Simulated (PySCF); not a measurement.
**SnO⁺ at other levels of theory**

What do other methods print for SnO⁺?

The runs use PySCF 2.14.0; method and basis as typed in the scripts.

5 further runs of the same task are left out: 1 for a known fault of the program, 4 that didn't finish.

## (1) The starting structure

SnO⁺: 2 atoms, charge 1, spin multiplicity 2.

Bond lengths: Sn1–O2 2.050 Å.

## (2) Base script

File input.py:

```python
from pyscf import gto, scf, mp

mol = gto.M(
    atom='Sn 0 0 0; O 0 0 2.05',
    basis='crenbl',
    ecp={'Sn': 'crenbl', 'O': 'crenbl'},
    charge=1,
    spin=1,
    symmetry=True,
    verbose=3,
)
mf = scf.UHF(mol)
mf.kernel()
mp.MP2(mf).kernel()
mf.dip_moment()
print('orbital energies (hartree):', [e[max(0, n-3):n+3].round(4) for e, n in zip(mf.mo_energy, mol.nelec)])
```

The run is started by

```bash
$ python input.py
```

The program printed:

```text
converged SCF energy = -83.3856539931327  <S^2> = 0.80869267  2S+1 = 2.0578558
E(UMP2) = -83.7123857276986  E_corr = -0.326731734565908
E(SCS-UMP2) = -83.6996481702666  E_corr = -0.313994177133946

WARN: System has nonzero charge 1; the dipole moment is origin-dependent.
Location of origin: [0. 0. 0.]

Dipole moment(X, Y, Z, Debye):  0.00000,  0.00000, -3.52712
orbital energies (hartree): [array([-0.7276, -0.7276, -0.7169, -0.2415, -0.2415, -0.1439]), array([-0.7698, -0.6437, -0.6437, -0.2397, -0.2397, -0.2306])]
```

Wall time 0.87 s (1 thread, shared host).

Base result: E(SCF) = -83.385654 Eh, E(MP2) − E(SCF) = -0.32673 Eh, ⟨S²⟩ = 0.809.

The bond length is a typed value, not an optimised one. The dipole of an ion depends on the origin.

## (3) ROHF

Edit 1 changes SCF type: UHF → ROHF.

File input.py:

```python
from pyscf import gto, scf, mp

mol = gto.M(
    atom='Sn 0 0 0; O 0 0 2.05',
    basis='crenbl',
    ecp={'Sn': 'crenbl', 'O': 'crenbl'},
    charge=1,
    spin=1,
    symmetry=True,
    verbose=3,
)
mf = scf.ROHF(mol)
mf.kernel()
mp.MP2(mf).kernel()
mf.dip_moment()
print('orbital energies (hartree):', mf.mo_energy[..., max(0, mol.nelec[1]-3):mol.nelec[0]+3].round(4))
```

The run is started by

```bash
$ python input.py
```

The program printed:

```text
converged SCF energy = -83.3803103410836

WARN: RMP2 method does not support ROHF method. ROHF object is converted to UHF object and UMP2 method is called.

E(UMP2) = -83.7061284947402  E_corr = -0.3258181536566
E(SCS-UMP2) = -83.6937881463171  E_corr = -0.313477805233557

WARN: System has nonzero charge 1; the dipole moment is origin-dependent.
Location of origin: [0. 0. 0.]

Dipole moment(X, Y, Z, Debye):  0.00000,  0.00000, -3.59323
orbital energies (hartree): [-0.7849 -0.6828 -0.6828 -0.4511 -0.2423 -0.2423 -0.1282]
```

Run time: 0.8 s. Hardware: 1 thread, shared host.

This run: E(SCF) = -83.380310 Eh (+0.1454 eV from the base), E(MP2) − E(SCF) = -0.32582 Eh.

On these ROHF orbitals the MP2 class gives a UMP2 expression without the singles term, not ROMP2.

## (4) Tpssh (UKS)

Edit 2 changes functional: none (Hartree–Fock) → tpssh; SCF type: UHF → UKS; step after the SCF: mp2 → analyze.

Edit input.py of step 2 so:

```diff
@@ -1,2 +1,2 @@
-from pyscf import gto, scf, mp
+from pyscf import gto, dft
 
@@ -11,5 +11,5 @@
 )
-mf = scf.UHF(mol)
+mf = dft.UKS(mol, xc='tpssh')
 mf.kernel()
-mp.MP2(mf).kernel()
+mf.mulliken_pop()
 mf.dip_moment()
```

The run is started by

```bash
$ python input.py
```

The program printed:

```text
converged SCF energy = -85.3811832588862  <S^2> = 0.77071324  2S+1 = 2.0206071
 ** Mulliken pop       alpha | beta **
pop of  0 Sn 5s       -0.64883 | -0.64796
pop of  0 Sn 6s        1.01582 | 1.01793
pop of  0 Sn 7s        0.59994 | 0.56838
pop of  0 Sn 5px      -0.00260 | -0.00422
pop of  0 Sn 5py      -0.00260 | -0.00422
pop of  0 Sn 5pz      -0.00926 | -0.00077
pop of  0 Sn 6px       0.06091 | 0.09604
pop of  0 Sn 6py       0.06091 | 0.09604
pop of  0 Sn 6pz       0.19394 | 0.02442
pop of  0 Sn 7px       0.02862 | 0.04777
pop of  0 Sn 7py       0.02862 | 0.04777
pop of  0 Sn 7pz       0.01419 | -0.00031
pop of  0 Sn 4dxy      0.27374 | 0.27364
pop of  0 Sn 4dyz      0.27446 | 0.27498
pop of  0 Sn 4dz^2     0.27571 | 0.27452
pop of  0 Sn 4dxz      0.27446 | 0.27498
pop of  0 Sn 4dx2-y2    0.27374 | 0.27364
pop of  0 Sn 5dxy      0.47135 | 0.47118
pop of  0 Sn 5dyz      0.47199 | 0.47258
pop of  0 Sn 5dz^2     0.47312 | 0.47188
pop of  0 Sn 5dxz      0.47199 | 0.47258
pop of  0 Sn 5dx2-y2    0.47135 | 0.47118
pop of  0 Sn 6dxy      0.22914 | 0.22924
pop of  0 Sn 6dyz      0.22716 | 0.22671
pop of  0 Sn 6dz^2     0.22760 | 0.22781
pop of  0 Sn 6dxz      0.22716 | 0.22671
pop of  0 Sn 6dx2-y2    0.22914 | 0.22924
pop of  0 Sn 7dxy      0.02577 | 0.02594
pop of  0 Sn 7dyz      0.03998 | 0.04174
pop of  0 Sn 7dz^2     0.04166 | 0.03142
pop of  0 Sn 7dxz      0.03998 | 0.04174
pop of  0 Sn 7dx2-y2    0.02577 | 0.02594
pop of  1 O 2s       -0.03007 | -0.02848
pop of  1 O 3s        0.51355 | 0.48142
pop of  1 O 4s        0.30124 | 0.28092
pop of  1 O 5s        0.18587 | 0.22661
pop of  1 O 2px       0.01640 | 0.01463
pop of  1 O 2py       0.01640 | 0.01463
pop of  1 O 2pz       0.01673 | 0.00087
pop of  1 O 3px       0.17204 | 0.15411
pop of  1 O 3py       0.17204 | 0.15411
pop of  1 O 3pz       0.17335 | 0.00944
pop of  1 O 4px       0.40343 | 0.36697
pop of  1 O 4py       0.40343 | 0.36697
pop of  1 O 4pz       0.42074 | 0.03156
pop of  1 O 5px       0.30759 | 0.30870
pop of  1 O 5py       0.30759 | 0.30870
pop of  1 O 5pz       0.23467 | 0.03034
In total            10.00000 | 9.00000
 ** Mulliken atomic charges   ( Nelec_alpha | Nelec_beta ) **
charge of  0Sn =      1.33652  (     6.38498      6.27851 )
charge of  1O =     -0.33652  (     3.61502      2.72149 )

WARN: System has nonzero charge 1; the dipole moment is origin-dependent.
Location of origin: [0. 0. 0.]

Dipole moment(X, Y, Z, Debye):  0.00000,  0.00000, -3.03518
orbital energies (hartree): [array([-0.5761, -0.522 , -0.522 , -0.3468, -0.3468, -0.2648]), array([-0.6653, -0.4942, -0.4942, -0.4298, -0.3415, -0.3415])]
```

It took 4.6 s on 1 thread, shared host.

Outcome: E(SCF) = -85.381183 Eh, ⟨S²⟩ = 0.771.

## (5) M06 (UKS)

Edit 3 changes functional: none (Hartree–Fock) → m06; SCF type: UHF → UKS; step after the SCF: mp2 → analyze.

Edit input.py of step 2 so:

```diff
@@ -1,2 +1,2 @@
-from pyscf import gto, scf, mp
+from pyscf import gto, dft
 
@@ -11,5 +11,5 @@
 )
-mf = scf.UHF(mol)
+mf = dft.UKS(mol, xc='m06')
 mf.kernel()
-mp.MP2(mf).kernel()
+mf.mulliken_pop()
 mf.dip_moment()
```

The run is started by

```bash
$ python input.py
```

The program printed:

```text
converged SCF energy = -85.3474120700824  <S^2> = 0.78780384  2S+1 = 2.0374532
 ** Mulliken pop       alpha | beta **
pop of  0 Sn 5s       -0.63035 | -0.63153
pop of  0 Sn 6s        0.97857 | 0.98352
pop of  0 Sn 7s        0.62900 | 0.60151
pop of  0 Sn 5px      -0.00212 | -0.00463
pop of  0 Sn 5py      -0.00212 | -0.00463
pop of  0 Sn 5pz      -0.00861 | -0.00091
pop of  0 Sn 6px       0.04972 | 0.10327
pop of  0 Sn 6py       0.04972 | 0.10327
pop of  0 Sn 6pz       0.17905 | 0.02852
pop of  0 Sn 7px       0.02158 | 0.05008
pop of  0 Sn 7py       0.02158 | 0.05008
pop of  0 Sn 7pz       0.01193 | -0.00054
pop of  0 Sn 4dxy      0.27532 | 0.27525
pop of  0 Sn 4dyz      0.27639 | 0.27647
pop of  0 Sn 4dz^2     0.27783 | 0.27577
pop of  0 Sn 4dxz      0.27639 | 0.27647
pop of  0 Sn 4dx2-y2    0.27532 | 0.27525
pop of  0 Sn 5dxy      0.46746 | 0.46731
pop of  0 Sn 5dyz      0.46764 | 0.46827
pop of  0 Sn 5dz^2     0.46949 | 0.46782
pop of  0 Sn 5dxz      0.46764 | 0.46827
pop of  0 Sn 5dx2-y2    0.46746 | 0.46731
pop of  0 Sn 6dxy      0.23021 | 0.23057
pop of  0 Sn 6dyz      0.23006 | 0.22886
pop of  0 Sn 6dz^2     0.23008 | 0.22947
pop of  0 Sn 6dxz      0.23006 | 0.22886
pop of  0 Sn 6dx2-y2    0.23021 | 0.23057
pop of  0 Sn 7dxy      0.02701 | 0.02687
pop of  0 Sn 7dyz      0.03966 | 0.04147
pop of  0 Sn 7dz^2     0.04213 | 0.03275
pop of  0 Sn 7dxz      0.03966 | 0.04147
pop of  0 Sn 7dx2-y2    0.02701 | 0.02687
pop of  1 O 2s       -0.03037 | -0.02815
pop of  1 O 3s        0.52012 | 0.47306
pop of  1 O 4s        0.30036 | 0.28610
pop of  1 O 5s        0.18333 | 0.22551
pop of  1 O 2px       0.01691 | 0.01433
pop of  1 O 2py       0.01691 | 0.01433
pop of  1 O 2pz       0.01661 | 0.00068
pop of  1 O 3px       0.17753 | 0.15232
pop of  1 O 3py       0.17753 | 0.15232
pop of  1 O 3pz       0.16989 | 0.00748
pop of  1 O 4px       0.41759 | 0.35396
pop of  1 O 4py       0.41759 | 0.35396
pop of  1 O 4pz       0.42741 | 0.02610
pop of  1 O 5px       0.30504 | 0.31561
pop of  1 O 5py       0.30504 | 0.31561
pop of  1 O 5pz       0.23353 | 0.02283
In total            10.00000 | 9.00000
 ** Mulliken atomic charges   ( Nelec_alpha | Nelec_beta ) **
charge of  0Sn =      1.34106  (     6.34497      6.31397 )
charge of  1O =     -0.34106  (     3.65503      2.68603 )

WARN: System has nonzero charge 1; the dipole moment is origin-dependent.
Location of origin: [0. 0. 0.]

Dipole moment(X, Y, Z, Debye):  0.00000,  0.00000, -3.02469
orbital energies (hartree): [array([-0.5967, -0.573 , -0.573 , -0.3449, -0.3449, -0.2581]), array([-0.693 , -0.521 , -0.521 , -0.4122, -0.339 , -0.339 ])]
```

Wall time 4.4 s (1 thread, shared host).

Outcome: E(SCF) = -85.347412 Eh, ⟨S²⟩ = 0.788.

## (6) Pbe0 (UKS)

Edit 4 changes functional: none (Hartree–Fock) → pbe0; SCF type: UHF → UKS; step after the SCF: mp2 → analyze.

Edit input.py of step 2 so:

```diff
@@ -1,2 +1,2 @@
-from pyscf import gto, scf, mp
+from pyscf import gto, dft
 
@@ -11,5 +11,5 @@
 )
-mf = scf.UHF(mol)
+mf = dft.UKS(mol, xc='pbe0')
 mf.kernel()
-mp.MP2(mf).kernel()
+mf.mulliken_pop()
 mf.dip_moment()
```

The run is started by

```bash
$ python input.py
```

The program printed:

```text
converged SCF energy = -85.2541347967825  <S^2> = 0.77523648  2S+1 = 2.0250792
 ** Mulliken pop       alpha | beta **
pop of  0 Sn 5s       -0.63925 | -0.64625
pop of  0 Sn 6s        0.99840 | 1.01204
pop of  0 Sn 7s        0.60649 | 0.58419
pop of  0 Sn 5px      -0.00226 | -0.00399
pop of  0 Sn 5py      -0.00226 | -0.00399
pop of  0 Sn 5pz      -0.00920 | -0.00080
pop of  0 Sn 6px       0.05365 | 0.09122
pop of  0 Sn 6py       0.05365 | 0.09122
pop of  0 Sn 6pz       0.19442 | 0.02521
pop of  0 Sn 7px       0.02575 | 0.04687
pop of  0 Sn 7py       0.02575 | 0.04687
pop of  0 Sn 7pz       0.01494 | 0.00021
pop of  0 Sn 4dxy      0.27359 | 0.27341
pop of  0 Sn 4dyz      0.27433 | 0.27484
pop of  0 Sn 4dz^2     0.27558 | 0.27434
pop of  0 Sn 4dxz      0.27433 | 0.27484
pop of  0 Sn 4dx2-y2    0.27359 | 0.27341
pop of  0 Sn 5dxy      0.47038 | 0.47010
pop of  0 Sn 5dyz      0.47090 | 0.47154
pop of  0 Sn 5dz^2     0.47172 | 0.47087
pop of  0 Sn 5dxz      0.47090 | 0.47154
pop of  0 Sn 5dx2-y2    0.47038 | 0.47010
pop of  0 Sn 6dxy      0.23067 | 0.23089
pop of  0 Sn 6dyz      0.22887 | 0.22825
pop of  0 Sn 6dz^2     0.22975 | 0.22937
pop of  0 Sn 6dxz      0.22887 | 0.22825
pop of  0 Sn 6dx2-y2    0.23067 | 0.23089
pop of  0 Sn 7dxy      0.02536 | 0.02560
pop of  0 Sn 7dyz      0.03979 | 0.04192
pop of  0 Sn 7dz^2     0.04180 | 0.03132
pop of  0 Sn 7dxz      0.03979 | 0.04192
pop of  0 Sn 7dx2-y2    0.02536 | 0.02560
pop of  1 O 2s       -0.03005 | -0.02838
pop of  1 O 3s        0.51443 | 0.48092
pop of  1 O 4s        0.29826 | 0.27695
pop of  1 O 5s        0.18662 | 0.22821
pop of  1 O 2px       0.01643 | 0.01462
pop of  1 O 2py       0.01643 | 0.01462
pop of  1 O 2pz       0.01655 | 0.00073
pop of  1 O 3px       0.17234 | 0.15363
pop of  1 O 3py       0.17234 | 0.15363
pop of  1 O 3pz       0.17136 | 0.00791
pop of  1 O 4px       0.40951 | 0.36867
pop of  1 O 4py       0.40951 | 0.36867
pop of  1 O 4pz       0.42257 | 0.02764
pop of  1 O 5px       0.31071 | 0.31243
pop of  1 O 5py       0.31071 | 0.31243
pop of  1 O 5pz       0.23562 | 0.02552
In total            10.00000 | 9.00000
 ** Mulliken atomic charges   ( Nelec_alpha | Nelec_beta ) **
charge of  0Sn =      1.35149  (     6.36667      6.28184 )
charge of  1O =     -0.35149  (     3.63333      2.71816 )

WARN: System has nonzero charge 1; the dipole moment is origin-dependent.
Location of origin: [0. 0. 0.]

Dipole moment(X, Y, Z, Debye):  0.00000,  0.00000, -3.10819
orbital energies (hartree): [array([-0.6036, -0.5558, -0.5558, -0.3354, -0.3354, -0.2514]), array([-0.6866, -0.5214, -0.5214, -0.4045, -0.3307, -0.3307])]
```

Wall time 2.3 s (1 thread, shared host).

This run: E(SCF) = -85.254135 Eh, ⟨S²⟩ = 0.775.

## (7) Comparison

```
        run  E(SCF) (hartree)  from base (eV)              after the SCF
       base        -83.385654               0  MP2 correlation -8.891 eV
       ROHF        -83.380310         +0.1454  MP2 correlation -8.866 eV
tpssh (UKS)        -85.381183  not comparable                        n/a
  m06 (UKS)        -85.347412  not comparable                        n/a
 pbe0 (UKS)        -85.254135  not comparable                        n/a
```

Wall time on 1 thread, shared host, start-up included: base 0.87 s; ROHF 0.8 s; tpssh (UKS) 4.6 s; m06 (UKS) 4.4 s; pbe0 (UKS) 2.3 s.

**Reading.** A lower total energy from another functional means nothing by itself. The dearest run is “tpssh (UKS)”, at 4.6 s against 0.87 s.
